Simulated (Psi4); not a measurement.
**U-wB97M-V/def2-TZVP run of CH5Ge (SMILES [CH3][GeH2])**

What is the vertical ionisation energy of CH5Ge at U-wB97M-V/def2-TZVP? 

Program for the calculation: Psi4 1.11.

2 further runs of the same task are left out: 2 set aside as unsound or not needed.

### Step 1. The structure to begin with

The species is CH5Ge (7 atoms), meant as a doublet with charge 0. As SMILES, `[CH3][GeH2]`. Geometry: relaxed at PBE0-D4/def2-TZVP.

Bond lengths: C1–Ge2 1.960 Å, C1–H3 1.090 Å, C1–H4 1.090 Å, C1–H5 1.093 Å, Ge2–H6 1.546 Å, Ge2–H7 1.546 Å. Angles: C1–Ge2–H6 111.3°, C1–Ge2–H7 111.3°, Ge2–C1–H3 110.3°, Ge2–C1–H4 110.3°, Ge2–C1–H5 109.7°, H6–Ge2–H7 109.5°, H3–C1–H4 109.0°, H3–C1–H5 108.8°, H4–C1–H5 108.8°.

### Step 2. A single-point energy at U-wB97M-V/def2-TZVP

Contents of calc.dat:

```
memory 1600 mb

molecule m {
  0 2
  C
  Ge 1 R2
  H 1 R3 2 A3
  H 1 R4 3 A4 2 D4
  H 1 R5 4 A5 3 D5
  H 2 R6 1 A6 4 D6
  H 2 R7 6 A7 1 D7

  R2 = 1.959684
  R3 = 1.089921
  A3 = 110.27659
  R4 = 1.089786
  A4 = 108.9929
  D4 = 121.18971
  R5 = 1.092754
  A5 = 108.80119
  D5 = -118.4861
  R6 = 1.54602
  A6 = 111.27353
  D6 = -179.31152
  R7 = 1.545923
  A7 = 109.50048
  D7 = 123.41385
  units angstrom
  symmetry c1
  no_reorient
  no_com
}

set globals {
  basis                def2-TZVP
  reference            uks
  puream               true
  e_convergence        1e-09
  d_convergence        1e-08
  scf_type             pk
  dft_radial_points    99
  dft_spherical_points 590
  maxiter              200
}

result = energy("wb97m-v")
```

The run is started by

```sh
psi4 -n 1 calc.dat calc.out
```

calc.out:

```text
[...]
  Running in c1 symmetry.
[...]
  Nuclear repulsion =  106.653036479594846
[...]
  Multiplicity = 2
[...]
  Nalpha       = 22
  Nbeta        = 21
[...]
    Number of basis functions: 109
[...]
   @UKS iter   1: -2116.38734518285810   -2.17210e+00   2.76361e-02 DIIS/ADIIS
[...]
   @UKS iter  13: -2117.92843062929796   -1.81899e-11   6.49872e-09 DIIS
[...]
   @S^2 Observed:                7.512114327E-01
[...]
    Orbital Energies [Eh]
    ---------------------
    Alpha Occupied:
       1A   -399.326858     2A    -50.055600     3A    -44.461450
       4A    -44.459026     5A    -44.458820     6A    -10.338868
       7A     -6.388701     8A     -4.526579     9A     -4.521672
      10A     -4.521098    11A     -1.319892    12A     -1.319326
      13A     -1.318858    14A     -1.315348    15A     -1.315215
      16A     -0.822266    17A     -0.637724    18A     -0.516706
      19A     -0.514824    20A     -0.425990    21A     -0.415058
      22A     -0.287858
    Alpha Virtual:
      23A      0.089456    24A      0.117733    25A      0.135968
[...]
  @UKS Final Energy: -2117.92843062929796
   => Energetics <=
    Nuclear Repulsion Energy =            106.6530364795948458
    One-Electron Energy =               -3161.2177917109374903
    Two-Electron Energy =                1004.2654066178212133
    DFT Exchange-Correlation Energy =     -67.8064744574394069
    Empirical Dispersion Energy =           0.0000000000000000
    VV10 Nonlocal Energy =                  0.1773924416627443
    Total Energy =                      -2117.9284306292979636
[...]
 Multipole Moments:
 ------------------------------------------------------------------------------------
     Multipole            Electronic (a.u.)      Nuclear  (a.u.)        Total (a.u.)
 ------------------------------------------------------------------------------------
 L = 1.  Multiply by 2.5417464519 to convert [e a0] to [Debye]
 Dipole X            :         -1.2366658            1.1996738           -0.0369921
 Dipole Y            :          0.7164012           -0.6948274            0.0215738
 Dipole Z            :          6.7279490           -7.0301562           -0.3022072
 Magnitude           :                                                    0.3052262
[...]
```

Wall time 1.9 min (1 thread of Intel Xeon 6975P-C (Granite Rapids), shared host); peak memory 0.74 GiB.

### Step 3. The singlet cation, same level

Contents of ch5ge.xyz:

```xyz
7
CH5Ge
C     -0.247600    -0.809300    -0.206400
Ge     0.396000     0.824800     0.663000
H     -1.153200    -1.166400     0.283800
H      0.513100    -1.588100    -0.157000
H     -0.473200    -0.603400    -1.255600
H     -0.673100     1.940800     0.621200
H      1.699200     1.333700     0.005300
```

Contents of run_ase.py:

```python
import numpy as np
from ase.calculators.psi4 import Psi4
from ase.io import read

mol = read('ch5ge.xyz')
calc = Psi4(atoms=mol, method='wb97m-v', basis='def2-TZVP', memory='1600MB', num_threads=1, charge=1, multiplicity=1, label='psi4-calc')
calc.psi4.set_options({'puream': True, 'e_convergence': 1e-09, 'd_convergence': 1e-08, 'scf_type': 'pk', 'dft_radial_points': 99, 'dft_spherical_points': 590})
mol.calc = calc

print(f'energy: {mol.get_potential_energy():.6f} eV')
```

The run is started by

```sh
python run_ase.py
```

psi4-calc.dat:

```text
[...]
  Running in c1 symmetry.
[...]
  Nuclear repulsion =  106.653044385802687
[...]
  Multiplicity = 1
[...]
  Nalpha       = 21
  Nbeta        = 21
[...]
    Number of basis functions: 109
[...]
   @RKS iter   1: -2116.35092443210124   -2.13568e+00   2.64087e-02 ADIIS/DIIS
[...]
   @RKS iter  12: -2117.63135436739503   -5.41149e-11   9.25107e-09 DIIS
[...]
    Orbital Energies [Eh]
    ---------------------
    Doubly Occupied:
       1A   -399.629239     2A    -50.356441     3A    -44.763680
       4A    -44.758781     5A    -44.758511     6A    -10.563014
       7A     -6.688909     8A     -4.833016     9A     -4.818198
      10A     -4.817402    11A     -1.624093    12A     -1.620565
      13A     -1.620115    14A     -1.609132    15A     -1.608683
      16A     -1.043013    17A     -0.879397    18A     -0.731077
      19A     -0.725633    20A     -0.666062    21A     -0.648420
[...]
  @RKS Final Energy: -2117.63135436739503
   => Energetics <=
    Nuclear Repulsion Energy =            106.6530443858026871
    One-Electron Energy =               -3149.3283969426670410
    Two-Electron Energy =                 992.5511054395161636
    DFT Exchange-Correlation Energy =     -67.6822370026456213
    Empirical Dispersion Energy =           0.0000000000000000
    VV10 Nonlocal Energy =                  0.1751297525990994
    Total Energy =                      -2117.6313543673950335
[...]
 Multipole Moments:
 ------------------------------------------------------------------------------------
     Multipole            Electronic (a.u.)      Nuclear  (a.u.)        Total (a.u.)
 ------------------------------------------------------------------------------------
 L = 1.  Multiply by 2.5417464519 to convert [e a0] to [Debye]
 Dipole X            :          2.4279274           -2.4432291           -0.0153017
 Dipole Y            :          4.9748458           -5.1731761           -0.1983302
 Dipole Z            :          4.4518819           -4.3143899            0.1374920
 Magnitude           :                                                    0.2418121
[...]
```

Standard output:

```text
energy: -57623.684241 eV
```

Run time: 90 s. Hardware: 1 thread of Intel Xeon 6975P-C (Granite Rapids), shared host; peak memory 0.78 GiB.

### Step 4. Summary of results

At U-wB97M-V/def2-TZVP:

| quantity | value |
| --- | --- |
| doublet CH5Ge: total energy | -2117.92843 Eh |
| doublet CH5Ge: dipole moment | 0.78 D |
| doublet CH5Ge: HOMO energy (highest over α and β) | -7.83 eV |
| doublet CH5Ge: LUMO energy (lowest over α and β) | -0.57 eV |
| doublet CH5Ge: ⟨S²⟩ | 0.751 |
| singlet cation: total energy | -2117.63135 Eh |
| singlet cation: HOMO energy | -17.64 eV |
| singlet cation: LUMO energy | -8.26 eV |
| singlet cation: HOMO–LUMO gap | 9.38 eV |
| vertical ionisation energy (to the singlet cation) | 8.084 eV |

In words: Removing an electron at fixed nuclei costs 8.08 eV (780 kJ/mol). 
